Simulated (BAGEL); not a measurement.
**HF/STO-3G (density fitting with qzvpp-jkfit) run of CH5FSSi (SMILES F[SiH2]CS)**

Aim: the vertical singlet–triplet gap of CH5FSSi at HF/STO-3G (density fitting with qzvpp-jkfit), from 2 runs. 

The calculation is run with BAGEL 1.2.2.

**1. The system as given**

CH5FSSi: 9 atoms, total charge 0, spin state singlet. SMILES: `F[SiH2]CS`. The coordinates come from a PBE0-D4/def2-TZVP relaxation. This is one conformer, not always the lowest.

Bond lengths: F1–Si2 1.604 Å, Si2–C3 1.863 Å, C3–S4 1.814 Å, Si2–H5 1.485 Å, Si2–H6 1.480 Å, C3–H7 1.094 Å, C3–H8 1.092 Å, S4–H9 1.343 Å. Some angles: F1–Si2–C3 108.0°, Si2–C3–S4 111.0°, F1–Si2–H5 107.1°, F1–Si2–H6 108.2°, C3–Si2–H5 111.5°, C3–Si2–H6 110.7°, Si2–C3–H7 108.7°, Si2–C3–H8 112.7°, S4–C3–H7 105.7°, S4–C3–H8 111.1°.

**2. A single-point energy at HF/STO-3G (density fitting with qzvpp-jkfit)**

Contents of input.json:

```json
{ "bagel" : [

{
  "title" : "molecule",
  "basis" : "sto-3g",
  "df_basis" : "qzvpp-jkfit",
  "angstrom" : "true",
  "geometry" : [
    { "atom" : "F", "xyz" : [   -1.203900,    1.022400,   -1.148300 ] },
    { "atom" : "Si", "xyz" : [    0.301800,    0.797000,   -0.644100 ] },
    { "atom" : "C", "xyz" : [    0.354600,   -0.800100,    0.313200 ] },
    { "atom" : "S", "xyz" : [   -0.845400,   -0.782700,    1.674000 ] },
    { "atom" : "H", "xyz" : [    1.162300,    0.735300,   -1.853000 ] },
    { "atom" : "H", "xyz" : [    0.674300,    1.938000,    0.222400 ] },
    { "atom" : "H", "xyz" : [    1.336700,   -0.892800,    0.786300 ] },
    { "atom" : "H", "xyz" : [    0.215400,   -1.677900,   -0.321900 ] },
    { "atom" : "H", "xyz" : [   -1.907300,   -0.385700,    0.954300 ] }
  ]
},
{
  "title" : "hf"
},
{
  "title" : "print",
  "file" : "orbitals.molden",
  "orbitals" : "true"
}

]}
```

Launch:

```bash
$ BAGEL_NUM_THREADS=1 BAGEL input.json > input.out
```

Output:

```text
* using 1 threads per process

  ===============================================================
  ===============================================================

  *** Geometry ***

  { "atom" : "F", "xyz" : [     -2.275041,      1.932056,     -2.169973 ] },
  { "atom" : "Si", "xyz" : [      0.570319,      1.506112,     -1.217173 ] },
  { "atom" : "C", "xyz" : [      0.670097,     -1.511970,      0.591862 ] },
  { "atom" : "S", "xyz" : [     -1.597574,     -1.479089,      3.163402 ] },
  { "atom" : "H", "xyz" : [      2.196429,      1.389516,     -3.501663 ] },
  { "atom" : "H", "xyz" : [      1.274242,      3.662289,      0.420275 ] },
  { "atom" : "H", "xyz" : [      2.525997,     -1.687147,      1.485892 ] },
  { "atom" : "H", "xyz" : [      0.407047,     -3.170771,     -0.608303 ] },
  { "atom" : "H", "xyz" : [     -3.604275,     -0.728867,      1.803366 ] },

  Number of auxiliary basis functions:      498

  Since a DF basis is specified, we compute 2- and 3-index integrals:
    o Being stored without compression. Storage requirement is 0.004 GB

  Number of basis functions:       33
  Number of electrons      :       50

    * METHOD: MOLECULE                             0.19

  *** RHF ***

  === Nuclear Repulsion ===
   221.2799463155

      * DIIS with orbital gradients will be used.

  === RHF iteration (sto-3g) ===
      0       -817.07261980          0.01257586           0.03
      1       -817.14555783          0.00311508           0.03
      2       -817.14964411          0.00084859           0.03
      3       -817.15007663          0.00020696           0.03
      4       -817.15010852          0.00003747           0.03
      5       -817.15010964          0.00000559           0.03
      6       -817.15010966          0.00000067           0.03
      7       -817.15010966          0.00000018           0.03
      8       -817.15010966          0.00000003           0.03
      9       -817.15010966          0.00000001           0.03
     10       -817.15010966          0.00000000           0.03
    * SCF iteration converged.

    * Permanent dipole moment:
           (   -0.424137,    -0.016060,     0.229221) a.u.

    * METHOD: HF                                   0.44

    * METHOD: PRINT                                0.00

  ===============================================================
```

It took 0.78 s on 1 thread of Arm Neoverse V2, shared host; peak memory 0.083 GiB.

**3. The triplet at the same level**

Contents of input.json:

```json
{ "bagel" : [

{
  "title" : "molecule",
  "basis" : "sto-3g",
  "df_basis" : "qzvpp-jkfit",
  "angstrom" : true,
  "geometry" : [
    { "atom" : "F", "xyz" : [      -1.203900,       1.022400,      -1.148300 ] },
    { "atom" : "Si", "xyz" : [       0.301800,       0.797000,      -0.644100 ] },
    { "atom" : "C", "xyz" : [       0.354600,      -0.800100,       0.313200 ] },
    { "atom" : "S", "xyz" : [      -0.845400,      -0.782700,       1.674000 ] },
    { "atom" : "H", "xyz" : [       1.162300,       0.735300,      -1.853000 ] },
    { "atom" : "H", "xyz" : [       0.674300,       1.938000,       0.222400 ] },
    { "atom" : "H", "xyz" : [       1.336700,      -0.892800,       0.786300 ] },
    { "atom" : "H", "xyz" : [       0.215400,      -1.677900,      -0.321900 ] },
    { "atom" : "H", "xyz" : [      -1.907300,      -0.385700,       0.954300 ] }
  ]
},

{ "title" : "uhf", "nopen" : 2 },

{ "title" : "print", "file" : "orbitals.molden", "orbitals" : true }

]}
```

Launch:

```bash
$ BAGEL_NUM_THREADS=1 BAGEL input.json > input.out
```

Output:

```text
* using 1 threads per process

  ===============================================================
  ===============================================================

  *** Geometry ***

  { "atom" : "F", "xyz" : [     -2.275041,      1.932056,     -2.169973 ] },
  { "atom" : "Si", "xyz" : [      0.570319,      1.506112,     -1.217173 ] },
  { "atom" : "C", "xyz" : [      0.670097,     -1.511970,      0.591862 ] },
  { "atom" : "S", "xyz" : [     -1.597574,     -1.479089,      3.163402 ] },
  { "atom" : "H", "xyz" : [      2.196429,      1.389516,     -3.501663 ] },
  { "atom" : "H", "xyz" : [      1.274242,      3.662289,      0.420275 ] },
  { "atom" : "H", "xyz" : [      2.525997,     -1.687147,      1.485892 ] },
  { "atom" : "H", "xyz" : [      0.407047,     -3.170771,     -0.608303 ] },
  { "atom" : "H", "xyz" : [     -3.604275,     -0.728867,      1.803366 ] },

  Number of auxiliary basis functions:      498

  Since a DF basis is specified, we compute 2- and 3-index integrals:
    o Being stored without compression. Storage requirement is 0.004 GB

  Number of basis functions:       33
  Number of electrons      :       50

    * METHOD: MOLECULE                             0.19

  *** Open-shell HF ***

  === Nuclear Repulsion ===
   221.2799463155

      * DIIS with orbital gradients will be used.

  === UHF iteration (sto-3g) ===
      0       -816.77791378          0.02176080           0.06
      1       -816.85901239          0.00605266           0.06
      2       -816.87062479          0.00241617           0.06
      3       -816.87452035          0.00141785           0.06
      4       -816.87671189          0.00067250           0.06
      5       -816.87778525          0.00050856           0.06
      6       -816.87864215          0.00022868           0.06
      7       -816.87891054          0.00011101           0.06
      8       -816.87899028          0.00003579           0.06
      9       -816.87899841          0.00001581           0.06
     10       -816.87899943          0.00000874           0.06
     11       -816.87899962          0.00000477           0.06
     12       -816.87899965          0.00000277           0.06
     13       -816.87899966          0.00000131           0.06
     14       -816.87899966          0.00000050           0.06
     15       -816.87899966          0.00000023           0.06
     16       -816.87899967          0.00000009           0.06
     17       -816.87899967          0.00000004           0.06
     18       -816.87899967          0.00000002           0.06
     19       -816.87899967          0.00000001           0.06
    * SCF iteration converged.

    * S^2 (UHF) is 2.0155

    * Permanent dipole moment:
           (    0.274446,     0.211595,    -0.593051) a.u.

    * METHOD: UHF                                  1.29

    * METHOD: PRINT                                0.00

  ===============================================================
```

Wall time 1.6 s (1 thread of Arm Neoverse V2, shared host); peak memory 0.083 GiB.

**4. Results**

Level: HF/STO-3G (density fitting with qzvpp-jkfit).

| quantity | value |
| --- | --- |
| singlet: total energy | -817.15011 Eh |
| singlet: dipole moment | 1.23 D |
| singlet: HOMO energy | -6.94 eV |
| singlet: LUMO energy | 11.76 eV |
| singlet: HOMO–LUMO gap | 18.70 eV |
| triplet: total energy | -816.87900 Eh |
| triplet: dipole moment | 1.75 D |
| triplet: ⟨S²⟩ | 2.015 |
| vertical energy of the triplet above the singlet | 7.377 eV |

What this shows: At this shape the triplet lies 7.38 eV (170 kcal/mol) above the singlet. In a minimal basis such a difference can be off by several eV, whatever the method.
